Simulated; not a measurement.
FH2O2Sn, SMILES [OH][Sn]([OH])[F], a single point in a Gaussian basis

Program: an electronic-structure code, Python API.

Input file `fh2o2sn.xyz`:
```text
6

O    -0.43580    1.30720   -0.66550
Sn   -0.39090   -0.39920    0.24820
O     1.41940   -0.68060    0.91330
F    -0.77150   -1.80430   -1.00030
H    -1.40910    1.39120   -1.04030
H     1.63010    0.12170    1.49840
```

Run as a notebook:

```python
from pathlib import Path

import dft as az
import numpy as np
```

```python
config = {
    "basis_set": "def2-SVP",
    "functional": "b3lyp",
}
```

```python
geometry = az.Crystal.molecule_from_extxyz("fh2o2sn.xyz")
```

```python
calculation = (
    geometry.calculation()
    .basis(gaussian=config["basis_set"])
    .functional(config["functional"])
    .spin("collinear", total=1)
    .forces()
    .orbitals()
)
print(calculation.to_yaml())
done = calculation.run(threads=1, pin="off", runs_dir="out")
summary = done.report
```

    crystal:
      periodic: [false, false, false]
      atoms:
        - { symbol: O, position_ang: [-0.4358, 1.3072, -0.6655] }
        - { symbol: Sn, position_ang: [-0.3909, -0.3992, 0.2482] }
        - { symbol: O, position_ang: [1.4194, -0.6806, 0.9133] }
        - { symbol: F, position_ang: [-0.7715, -1.8043, -1.0003] }
        - { symbol: H, position_ang: [-1.4091, 1.3912, -1.0403] }
        - { symbol: H, position_ang: [1.6301, 0.1217, 1.4984] }
    basis:
      gaussian:
        orbitals: def2-SVP
    hamiltonian:
      xc: b3lyp
    magnetization:
      spin_polarized: true
      initial_magnetization: 1.0
    output:
      orbitals: {}
      forces: true

```python
{key: value for key, value in summary.items() if isinstance(value, (int, float)) and "ev" in key}
```

    {'free_energy_ev': -12671.59603110796, 'reference_energy_ev': -12671.59603110796}

```python
type(done).__name__, type(summary).__name__
```

    ('RunOutcome', 'dict')

```python
print(f"E = {summary['free_energy_ev']:.6f} eV = {summary['free_energy_ev'] / 27.211386246:.7f} Ha")
print("converged:", summary["converged"], " doubts:", summary["published_state_doubts"] or "none")

field = summary["mean_field"]
print("<S^2> =", round(abs(field["state"]["spin_squared"]), 4), " relativity:", field["relativity"])
print("passes:", field["passes"])
if "symmetry" in field:
    print("occupied orbitals by irrep:", field["symmetry"]["occupied"])
```

    E = -12671.596031 eV = -465.6725650 Ha
    converged: True  doubts: none
    <S^2> = 0.7541  relativity: none
    passes: {'evaluations': 17, 'products': 14}
    occupied orbitals by irrep: [{'A': 25}, {'A': 24}]

```python
symbols = [site.symbol for site in geometry.cartesian_sites]
forces = np.array(summary["forces_ev_ang"])
print("largest force", round(float(np.linalg.norm(forces, axis=1).max()), 4), "eV/A, rms", round(float(np.sqrt((forces ** 2).mean())), 4))
```

    largest force 3.8376 eV/A, rms 1.4573

```python
charges = summary["charge_distribution"]
dipole = np.array(charges["dipole_moment_e_ang"]) * 4.803205
print("dipole (D): {:.3f} {:.3f} {:.3f}, length {:.3f}".format(*dipole, np.linalg.norm(dipole)))
print("atom  Mulliken   Lowdin")
for symbol, m, l in zip(symbols, charges["mulliken_charges_e"], charges["lowdin_charges_e"]):
    print(f"{symbol:4s} {m:9.3f} {l:8.3f}")

lines = Path(summary["orbitals_path"]).read_text().splitlines()
field_of = lambda key: [line.split("=")[1].strip() for line in lines if line.startswith(key)]
orbitals = [(27.211386 * float(e), s, float(n)) for e, s, n in zip(field_of("Ene="), field_of("Spin="), field_of("Occup="))]
homo = max(e for e, _, n in orbitals if n > 0.5)
lumo = min(e for e, _, n in orbitals if n < 0.5)
print(f"HOMO {homo:.3f} eV, LUMO {lumo:.3f} eV, gap {lumo - homo:.3f} eV")
```

    dipole (D): -1.652 2.186 1.956, length 3.366
    atom  Mulliken   Lowdin
    O       -0.457   -0.079
    Sn       0.892    0.227
    O       -0.446   -0.057
    F       -0.416   -0.159
    H        0.220    0.047
    H        0.208    0.021
    HOMO -6.607 eV, LUMO -4.192 eV, gap 2.415 eV

Total energies depend on the basis set; only differences at equal settings carry meaning. The geometry is a force-field or estimated start, not a minimum of this method, and the basis set is short of its limit. def2 sets replace the cores of elements past krypton by effective core potentials. The species is open-shell (spin multiplicity 2). The Löwdin charges here are taken after orthogonalising the functions within each atom; they differ from plain Löwdin charges, and their signs can be unphysical. b3lyp holds the VWN-RPA fit, as in Gaussian; the form of ORCA and Turbomole is b3lyp5. Levels such as HOMO and LUMO are orbital energies: with these approximate functionals they aren't the ionisation energy and electron affinity, and their gap isn't the fundamental gap. The whole script took 6.4 s on 1 thread of Intel(R) Xeon(R) Platinum 8259CL CPU @ 2.50GHz (Skylake/Cascade Lake), on a shared host, peak memory 0.28 GiB.

(Lines on the test bed's own set-up are left out of the output.)
